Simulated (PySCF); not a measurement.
# GaH3 (SMILES [H][Ga]([H])[H]): levels of theory compared

Aim: a comparison of 6 runs (B2PLYP/LANL2DZ, PBE0/LANL2DZ, SVWN5/LANL2DZ, CCSDTQ/LANL2DZ, NEVPT2(6,7)/LANL2DZ, UCCSD(T)/LANL2DZ) of GaH3. The job is set up through a Python script.

Program for the calculation: PySCF 2.14.0.

2 further runs of the same task are left out: 2 set aside as unsound or not needed.

## Step 1: The structure to begin with

GaH3 has 4 atoms, charge 0, and is taken as a singlet. As SMILES, `[H][Ga]([H])[H]`. The Ga1–H4 distance was set to 2.350 Å, away from the relaxed value. At this shape a bond of the SMILES string is far longer than usual.

Bond lengths: Ga1–H2 1.567 Å, Ga1–H3 1.567 Å. Angles: H2–Ga1–H3 120.0°.

## Step 2: The energy at B2PLYP/LANL2DZ (core potential) (run 1)

Input file calc.py:

```python
from pyscf import gto, dft, mp

molecule = gto.Mole()
molecule.atom = '''
Ga     0.763141     1.268180    -0.000123
H      3.722925     1.213000     0.022724
H     -0.668629     3.858900    -0.037728
H     -1.527107    -2.535880     0.007502
'''
molecule.spin = 0
molecule.ecp = {'Ga': 'lanl2dz'}
molecule.max_memory = 1860
molecule.unit = 'bohr'
molecule.basis = 'lanl2dz'
molecule.verbose = 3
molecule.build()

myscf = dft.RKS(molecule, xc='0.53*HF + 0.47*B88, 0.73*LYP')
myscf.conv_tol = 1e-10
myscf.grids.level = 5
myscf.kernel()
if not myscf.converged:
    myscf = myscf.newton().run(myscf.mo_coeff, myscf.mo_occ)

pt = mp.MP2(myscf).run()
etot = myscf.e_tot + 0.27 * pt.e_corr
print('PT2 part  %.8f' % (0.27 * pt.e_corr))
print('Final energy', etot)
```

The run is started by

```bash
$ OMP_NUM_THREADS=1 python calc.py
```

The log of the run:

```text
converged SCF energy = -3.69233717352093
E(RMP2) = -3.75699321976347  E_corr = -0.0646560462425356
E(SCS-RMP2) = -3.76824527062291  E_corr = -0.0759080971019728
PT2 part  -0.01745713
Final energy -3.7097943060064194
```

Run time: 2.1 s. Hardware: 1 thread of Arm Neoverse N1, shared host; peak memory 0.16 GiB.

## Step 3: A single-point energy at PBE0/LANL2DZ (core potential) (run 2)

Input file input.py:

```python
from pyscf import gto, dft

mol = gto.Mole()
mol.atom = [
    ('Ga', (0.403837, 0.671092, -0.000065)),
    ('H', (1.970087, 0.641892, 0.012025)),
    ('H', (-0.353823, 2.042042, -0.019965)),
    ('H', (-0.808110, -1.341930, 0.003970)),
]
mol.max_memory = 1860
mol.ecp = {'Ga': 'lanl2dz'}
mol.basis = 'lanl2dz'
mol.verbose = 3
mol.build()

mf = dft.RKS(mol, xc='pbe0')
mf.conv_tol = 1e-10
mf.grids.level = 5
mf.kernel()
if not mf.converged:
    mf = mf.newton().run(mf.mo_coeff, mf.mo_occ)

e_tot = mf.e_tot
print('E = %.10f Eh' % e_tot)
```

The run is started by

```bash
$ OMP_NUM_THREADS=1 python input.py
```

The log of the run:

```text
converged SCF energy = -3.74380613672615
E = -3.7438061367 Eh
```

Wall time 2 s (1 thread of Arm Neoverse N1, shared host); peak memory 0.16 GiB.

Runs 3 to 4 aren't shown in full; the table further down has their settings and results.

## Step 4: A single-point energy at NEVPT2(6,7)/LANL2DZ (core potential) (run 5)

Input file mol.xyz:

```xyz
4
GaH3
Ga     0.403837     0.671092    -0.000065
H      1.970087     0.641892     0.012025
H     -0.353823     2.042042    -0.019965
H     -0.808110    -1.341930     0.003970
```

Input file input.py:

```python
import numpy
from pyscf import gto, scf, mp, mcscf, mrpt

mol = gto.M(
    atom='mol.xyz',
    max_memory=1860,
    verbose=3,
    ecp={'Ga': 'lanl2dz'},
    basis='lanl2dz',
)

myscf = scf.RHF(mol)
myscf.conv_tol = 1e-10
myscf.kernel()
if not myscf.converged:
    myscf = myscf.newton().run(myscf.mo_coeff, myscf.mo_occ)

pt = mp.MP2(scf.addons.convert_to_uhf(myscf)).run()
noons, natorbs = mcscf.addons.make_natural_orbitals(pt)
print('natural occupations', numpy.round(noons[:40], 4))
cas = mcscf.CASSCF(myscf, 7, 6)
cas.fix_spin_(ss=0.0)
cas.natorb = True
cas.kernel(natorbs)
e_pt2 = mrpt.NEVPT(cas).kernel()
e_final = cas.e_tot + e_pt2
print('E = %.10f Eh' % e_final)
```

The run is started by

```bash
$ OMP_NUM_THREADS=1 python input.py
```

The log of the run:

```text
converged SCF energy = -3.60007169069039
E(UMP2) = -3.647888275082  E_corr = -0.047816584391611
E(SCS-UMP2) = -3.65619829182239  E_corr = -0.0561266011319943
natural occupations [1.9872e+00 1.9830e+00 1.9637e+00 3.6000e-02 1.1300e-02 8.7000e-03
 3.5000e-03 2.3000e-03 1.9000e-03 1.1000e-03 7.0000e-04 7.0000e-04
 1.0000e-04 0.0000e+00]
CASSCF energy = -3.66725411582062
CASCI E = -3.66725411582062  E(CI) = -6.87471317710470  S^2 = 0.0000000
Sr    (-1)',   E = -0.00282432435680
Si    (+1)',   E = -0.00000000000000
Sijrs (0)  ,   E = 0.00000000000000
Sijr  (+1) ,   E = -0.00000000000000
Srsi  (-1) ,   E = -0.00000000000000
Srs   (-2) ,   E = -0.00295941957061
Sij   (+2) ,   E = 0.00000000000000
Sir   (0)' ,   E = -0.00000000000000
Nevpt2 Energy = -0.005783743927415
E = -3.6730378597 Eh
```

It took 1.9 s on 1 thread of Arm Neoverse N1, shared host; peak memory 0.12 GiB.

## Step 5: The energy at UCCSD(T)/LANL2DZ (core potential) (run 6)

Input file calc.py:

```python
from pyscf import gto, cc

mol = gto.M(
    atom='''
Ga       0.403837       0.671092      -0.000065
H        1.970087       0.641892       0.012025
H       -0.353823       2.042042      -0.019965
H       -0.808110      -1.341930       0.003970
''',
    max_memory=1860,
    verbose=3,
    basis='lanl2dz',
    ecp={'Ga': 'lanl2dz'},
    charge=0,
)

myscf = mol.UHF()
myscf.conv_tol = 1e-10
myscf.kernel()
if not myscf.converged:
    myscf = myscf.newton().run(myscf.mo_coeff, myscf.mo_occ)
for _ in range(3):
    mo, _, stable, _ = myscf.stability(return_status=True)
    if stable:
        break
    myscf.kernel(myscf.make_rdm1(mo, myscf.mo_occ))

mycc = cc.CCSD(myscf)
mycc.kernel()
e_t = mycc.ccsd_t()
energy = mycc.e_tot + e_t
print(f'total energy: {energy:.8f} hartree')
```

The run is started by

```bash
$ OMP_NUM_THREADS=1 python calc.py
```

The log of the run:

```text
converged SCF energy = -3.60007169069053  <S^2> = 1.4371171e-11  2S+1 = 1
<class 'pyscf.scf.uhf.UHF'> wavefunction has an internal instability
converged SCF energy = -3.60249630251404  <S^2> = 0.27288838  2S+1 = 1.4462204
<class 'pyscf.scf.uhf.UHF'> wavefunction is stable in the internal stability analysis
E(UCCSD) = -3.673779372544768  E_corr = -0.07128307003072844
UCCSD(T) correction = -0.00119958269237262
total energy: -3.67497896 hartree
```

It took 1.3 s on 1 thread of Arm Neoverse N1, shared host; peak memory 0.12 GiB.

## Step 6: Overview of the runs

| run | level | frozen core orbitals | integration grid | energy (Eh) | dipole moment (D) of the reference | HOMO energy (eV) | LUMO energy (eV) | wall time |
| --- | --- | --- | --- | --- | --- | --- | --- | --- |
| 1 | B2PLYP/LANL2DZ (core potential) | 0 | 5 | -3.709794 | 1.35 | -8.07 | -1.11 | 2.1 s |
| 2 | PBE0/LANL2DZ (core potential) | – | 5 | -3.743806 | 1.26 | -7.24 | -2.16 | 2 s |
| 3 | SVWN5/LANL2DZ (core potential) | – | 5 | -3.697637 | 1.12 | -6.19 | -2.96 | 1.9 s |
| 4 | CCSDTQ/LANL2DZ (core potential) | 0 | – | -3.675796 | 1.47 | -9.53 | 0.48 | 37 s |
| 5 | NEVPT2(6,7)/LANL2DZ (core potential) | – | – | -3.673038 | 1.47 | -9.53 | 0.48 | 1.9 s |
| 6 | UCCSD(T)/LANL2DZ (core potential) | 0 | – | -3.674979 | 0.88 | -8.77 | 0.41 | 1.3 s |

## Step 7: Summary of results

| quantity | value |
| --- | --- |
| run 6: total energy | -3.67498 Eh |
| run 6: dipole moment (Hartree–Fock density) | 0.88 D |
| run 6: HOMO energy (Hartree–Fock orbitals) | -8.77 eV |
| run 6: LUMO energy (Hartree–Fock orbitals) | 0.41 eV |
| run 6: HOMO–LUMO gap (Hartree–Fock orbitals) | 9.18 eV |
| run 6: correlation energy | -72.5 mEh |
| run 6: (T) correction | -1.20 mEh |
| run 6: ⟨S²⟩ of the reference determinant | 0.273 |
| run 6: T1 diagnostic | 0.082 |

Over runs 1, 2, 3 the dipole moment (its size) runs from 1.12 D (SVWN5/LANL2DZ) to 1.35 D (B2PLYP/LANL2DZ). A double hybrid's value is that of its SCF part. Over runs 1, 2, 3 the HOMO–LUMO gap runs from 3.23 eV (SVWN5/LANL2DZ) to 6.96 eV (B2PLYP/LANL2DZ). Totals of different functionals can't be ranked against each other. Spin contamination of the reference: run 6 ⟨S²⟩ = 0.27. All runs together took 46 s, the longest 37 s.
